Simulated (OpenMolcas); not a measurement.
# [C2FeO6]2− ([Fe(CO3)2]2-), step by step

Wanted: a series of 11 runs (ROHF/ANO-RCC-MB, CASSCF(6,5)/ANO-RCC-VDZ, CASPT2[IPEA 0](6,5)/ANO-RCC-VDZ, SC-NEVPT2(6,5)/ANO-RCC-VDZ, MC-PDFT[ftPBE](6,5)/ANO-RCC-VDZ, CASPT2(6,5)/ANO-RCC-VDZ) of C2FeO6. 

Program for the calculation: OpenMolcas 26.06.

1 further run of the same task is left out (set aside as unsound or not needed).

## 1. The system as given

[C2FeO6]2− has 9 atoms, charge -2, and is taken as a quintet. As SMILES, `O=C1[O][Fe-2]2([O]1)[O]C(=O)[O]2`. Geometry: a GFN2-xTB relaxation, a rough one for these elements and not checked as a minimum.

Bond lengths: Fe1–O2 2.246 Å, O2–C3 1.296 Å, C3–O4 1.258 Å, Fe1–O5 2.246 Å, C3–O5 1.296 Å, Fe1–O6 2.247 Å, O6–C7 1.296 Å, C7–O8 1.258 Å, Fe1–O9 2.245 Å, C7–O9 1.296 Å. Some angles: Fe1–O2–C3 92.3°, O2–Fe1–O5 58.8°, O2–Fe1–O6 139.5°, O2–Fe1–O9 138.9°, O5–Fe1–O6 139.9°, O5–Fe1–O9 139.3°, O6–Fe1–O9 58.8°, O2–C3–O4 121.7°, O2–C3–O5 116.5°, O4–C3–O5 121.8°.

## 2. The energy at ROHF/ANO-RCC-MB (DKH2) (run 1)

Contents of geom.xyz:

```xyz
9

Fe     0.001640     0.009160    -0.001730
O      0.959860    -0.011520     2.029150
C      2.153250    -0.001130     1.524770
O      3.179060    -0.006210     2.253230
O      2.235170     0.014900     0.231450
O     -1.612230     1.103740    -1.118440
C     -2.153590    -0.001010    -1.524670
O     -3.173470    -0.007740    -2.261170
O     -1.589670    -1.100190    -1.132580
```

Contents of step1.inp:

```
* C2FeO6 Hartree-Fock
>>> EXPORT MOLCAS_PRINT=2

&gateway
 coord
 geom.xyz
 basis
 ANO-RCC-MB
 group
 NoSym

&seward

&scf
 uhf
 charge
 -2
 spin
 5
 prorbitals
 1 1

&rasscf
 fileorb
 $Project.UnaOrb
 spin
 5
 nactel
 4 0 0
 inactive
 42
 ras2
 4
 outorbitals
 Canonical
 orblisting
 NoCore
```

Launch:

```sh
$ export MOLCAS_MEM=1860
$ pymolcas step1.inp > step1.log
```

Output:

```text
--- Start Module: gateway ---
[...]
--- Stop Module: gateway /rc=_RC_ALL_IS_WELL_ ---
[...]
      Basis functions           58
[...]
--- Start Module: scf ---
[...]
       Convergence after  30 Iterations
[...]
::    Total SCF energy                              -1796.1192641924
[...]
      Total spin, S                                     2.0013761874
[...]
--- Stop Module: scf /rc=_RC_ALL_IS_WELL_ ---
[...]
--- Start Module: rasscf ---
[...]
      Number of active orbitals                  4
[...]
      Spin quantum number                      2.0
[...]
      Active orbitals                            4
[...]
      Number of CSFs                             1
[...]
      Number of root(s) required                 1
[...]
      Convergence after 32 iterations
[...]
      printout of CI-coefficients larger than  0.05 for root  1
      energy=   -1796.129143
      conf/sym  1111     Coeff  Weight
             1  uuuu   1.00000 1.00000
      Natural orbitals and occupation numbers for root  1
      sym 1:   1.000000   1.000000   1.000000   1.000000
      ************************************************************************************************************************
      *                                                    Final results                                                     *
[...]
::    RASSCF root number  1 Total energy:  -1796.12914284
[...]
      Total electronic charge=   88.000000
      Total            charge=   -2.000000
[...]
      Dipole Moment (debye):
      Origin of the operator (angstrom)=    0.0004    0.0021   -0.0004
                   X=  1.7398E-02               Y=  7.8721E-02               Z= -1.8928E-02           Total=  8.2813E-02
      Center of Charge (angstrom)
[...]
--- Stop Module: rasscf /rc=_RC_ALL_IS_WELL_ ---
[...]
```

Run time: 20 s. Hardware: 1 thread of AMD EPYC 7B13 (Zen 3), shared host; peak memory 0.42 GiB.

## 3. The excited states at CASSCF(6,5)/ANO-RCC-VDZ (DKH2, RICD fitting, 5 states averaged) (run 2)

geom.xyz is that of step 2.

Contents of step2.input:

```
* C2FeO6 CASSCF

&GATEWAY
 Coord = geom.xyz
 Basis = ANO-RCC-MB
 Group = NoSym

&SEWARD

&RASSCF
 FileOrb = $CurrDir/step1.RasOrb
 Alter = 1
 1 26 42
 Spin = 5
 Nactel = 6 0 0
 Inactive = 41
 Ras2 = 5
 CIRoot = 5 5 1
 OrbListing = Nothing
>>> COPY $Project.RunFile RUNFIL1
>>> COPY $Project.RasOrb INPORB

&GATEWAY
 Coord = geom.xyz
 Basis = ANO-RCC-VDZ
 Group = NoSym
 RICD

&SEWARD
>>> COPY $Project.RunFile RUNFIL2

&EXPBAS

&RASSCF
 FileOrb = $Project.ExpOrb
 Spin = 5
 Nactel = 6 0 0
 Inactive = 41
 Ras2 = 5
 CIRoot = 5 5 1
 OrbListing = NoCore
```

Launch:

```sh
$ export MOLCAS_MEM=1860
$ pymolcas step2.input > step2.log
```

Output:

```text
--- Start Module: gateway ---
[...]
      Basis functions           58
[...]
      Number of active orbitals                  5
[...]
      Spin quantum number                      2.0
[...]
      Active orbitals                            5
[...]
      Number of CSFs                             5
[...]
      Number of root(s) required                 5
[...]
      Convergence after 11 iterations
[...]
      Natural orbitals and occupation numbers for root  1
      sym 1:   2.000000   1.000000   1.000000   1.000000   1.000000
      Natural orbitals and occupation numbers for root  2
      sym 1:   1.000000   1.000000   1.000000   1.000000   2.000000
      Natural orbitals and occupation numbers for root  3
      sym 1:   1.000000   2.000000   1.000000   1.000000   1.000000
[...]
::    RASSCF root number  1 Total energy:  -1796.12889466
::    RASSCF root number  2 Total energy:  -1796.12886663
[...]
      Basis functions           99
[...]
--- Start Module: expbas ---
[...]
      Convergence after 18 iterations
[...]
      Natural orbitals and occupation numbers for root  2
      sym 1:   2.000000   1.000000   1.000000   1.000000   1.000000
      Natural orbitals and occupation numbers for root  3
      sym 1:   1.000000   2.000000   1.000000   1.000000   1.000000
      Natural orbitals and occupation numbers for root  4
      sym 1:   1.000000   1.000000   2.000000   1.000000   1.000000
      Natural orbitals and occupation numbers for root  5
      sym 1:   1.000000   1.000000   1.000000   2.000000   1.000000
[...]
::    RASSCF root number  2 Total energy:  -1796.65763526
::    RASSCF root number  3 Total energy:  -1796.64641444
::    RASSCF root number  4 Total energy:  -1796.63598617
::    RASSCF root number  5 Total energy:  -1796.63594511
[...]
      Total electronic charge=   88.000000
      Total            charge=   -2.000000
[...]
```

Wall time 32 s (1 thread of AMD EPYC 7B13 (Zen 3), shared host); peak memory 0.41 GiB.

The roots found:

```
excited state  energy (eV)
            1        0.010
            2        0.315
            3        0.599
            4        0.600
```

Runs 3 to 10 aren't shown in full; the table further down has their settings and results.

## 4. The excited states at CASPT2(6,5)/ANO-RCC-VDZ (DKH2, RICD fitting, casscf thresholds set, ipea shift 0.25 Eh, pt2 variant RMS, real shift 0.2 Eh) (run 11)

geom.xyz is that of step 3.

Contents of step11.input:

```
&GATEWAY
 Coord
 geom.xyz
 Basis
 ANO-RCC-VDZ
 Group
 NoSym
 RICD

&SEWARD

&RASSCF
 FileOrb
 $CurrDir/step2.RasOrb
 Spin
 5
 Nactel
 6 0 0
 Inactive
 41
 Ras2
 5
 CIRoot
 5 5 1
 Thrs
 1e-06 0.01 0.001
 OrbListing
 NoCore

&CASPT2
 RMultistate
 all
 Shift
 0.2
```

Launch:

```sh
$ export MOLCAS_MEM=1860
$ pymolcas step11.input > step11.log
```

Output:

```text
--- Start Module: gateway ---
[...]
--- Stop Module: gateway /rc=_RC_ALL_IS_WELL_ ---
[...]
      Basis functions           99
[...]
--- Start Module: rasscf ---
[...]
      Number of active orbitals                  5
[...]
      Spin quantum number                      2.0
[...]
      Active orbitals                            5
[...]
      Number of CSFs                             5
[...]
      Number of root(s) required                 5
[...]
      Convergence after  4 iterations
[...]
      Natural orbitals and occupation numbers for root  1
      sym 1:   1.000000   1.000000   2.000000   1.000000   1.000000
      Natural orbitals and occupation numbers for root  2
      sym 1:   2.000000   1.000000   1.000000   1.000000   1.000000
      Natural orbitals and occupation numbers for root  3
      sym 1:   1.000000   2.000000   1.000000   1.000000   1.000000
      Natural orbitals and occupation numbers for root  4
      sym 1:   1.000000   2.000000   1.000000   1.000000   1.000000
      Natural orbitals and occupation numbers for root  5
      sym 1:   1.000000   1.000000   1.000000   2.000000   1.000000
      ************************************************************************************************************************
      *                                                    Final results                                                     *
[...]
::    RASSCF root number  1 Total energy:  -1796.65799355
::    RASSCF root number  2 Total energy:  -1796.65763527
[...]
      Total electronic charge=   88.000000
      Total            charge=   -2.000000
[...]
--- Start Module: caspt2 ---
[...]
::    RMS-CASPT2 Root  2     Total energy:  -1797.79344747
::    RMS-CASPT2 Root  3     Total energy:  -1797.78567214
::    RMS-CASPT2 Root  4     Total energy:  -1797.76996965
::    RMS-CASPT2 Root  5     Total energy:  -1797.76995475
[...]
```

Wall time 27 s (1 thread of AMD EPYC 7B13 (Zen 3), shared host); peak memory 0.16 GiB.

The roots found:

```
excited state  energy (eV)
            1        0.050
            2        0.261
            3        0.688
            4        0.689
```

## 5. The series

```
run                                                                                                                        level  integral approximation       task     partner   energy (Eh)  wall time
  1                                                                                                       ROHF/ANO-RCC-MB (DKH2)                    none     energy        base  -1796.129143       20 s
  2                                                              CASSCF(6,5)/ANO-RCC-VDZ (DKH2, RICD fitting, 5 states averaged)                    RICD    excited        base  -1796.657994       32 s
  3     CASSCF(6,5)/ANO-RCC-VDZ (DKH2, RICD fitting, multiplet size 5, 5 states averaged, second multiplicity 3, second roots 5)                    RICD  magnetism        base  -1796.657994       20 s
  4  CASPT2[IPEA 0](6,5)/ANO-RCC-VDZ (DKH2, RICD fitting, ipea shift 0 Eh, multiplet size 5, pt2 variant XMS, 5 states averaged)                    RICD  magnetism        base  -1797.814623       49 s
  5                                 SC-NEVPT2(6,5)/ANO-RCC-VDZ (DKH2, RICD fitting, pt2 variant QD-SC-NEVPT2, 5 states averaged)                    RICD    excited        base  -1797.771464       18 s
  6                                                      MC-PDFT[ftPBE](6,5)/ANO-RCC-VDZ (DKH2, RICD fitting, 5 states averaged)                    RICD    excited        base  -1800.200974       18 s
  7                                        CASPT2[IPEA 0](6,5)/ANO-RCC-VDZ (DKH2, RICD fitting, ipea shift 0 Eh, pt2 variant SS)                    RICD     energy  other spin  -1797.715662       20 s
  8                                                       SC-NEVPT2(6,5)/ANO-RCC-VDZ (DKH2, RICD fitting, pt2 variant SC-NEVPT2)                    RICD     energy  other spin  -1797.682984       18 s
  9                                        CASPT2[IPEA 0](6,5)/ANO-RCC-VDZ (DKH2, RICD fitting, ipea shift 0 Eh, pt2 variant SS)                    RICD     energy        base  -1797.808679       14 s
 10                                                       SC-NEVPT2(6,5)/ANO-RCC-VDZ (DKH2, RICD fitting, pt2 variant SC-NEVPT2)                    RICD     energy        base  -1797.772188       11 s
 11  CASPT2(6,5)/ANO-RCC-VDZ (DKH2, RICD fitting, casscf thresholds set, ipea shift 0.25 Eh, pt2 variant RMS, real shift 0.2 Eh)                    RICD    excited        base  -1797.795270       27 s
```

## 6. Results

| quantity | value |
| --- | --- |
| run 11, CASPT2(6,5)/ANO-RCC-VDZ: energy of the lowest of 5 roots | -1797.79527 Eh |
| run 11, CASPT2(6,5)/ANO-RCC-VDZ: lowest excitation energy within this active space | 0.05 eV |
| vertical energy of the triplet above the quintet, CASPT2[IPEA 0](6,5)/ANO-RCC-VDZ | 2.531 eV |
| vertical energy of the triplet above the quintet, SC-NEVPT2(6,5)/ANO-RCC-VDZ | 2.427 eV |

At CASPT2[IPEA 0](6,5)/ANO-RCC-VDZ: at this shape the triplet lies 2.53 eV (244 kJ/mol) above the quintet. At SC-NEVPT2(6,5)/ANO-RCC-VDZ: at this shape the triplet lies 2.43 eV (56 kcal/mol) above the quintet. In run 1 the basis is minimal, so the values are rough. All runs together took 4.1 min, the longest 49 s.

A small anion of this charge may not be bound in the gas phase; the finite basis can hold electrons that would leave.
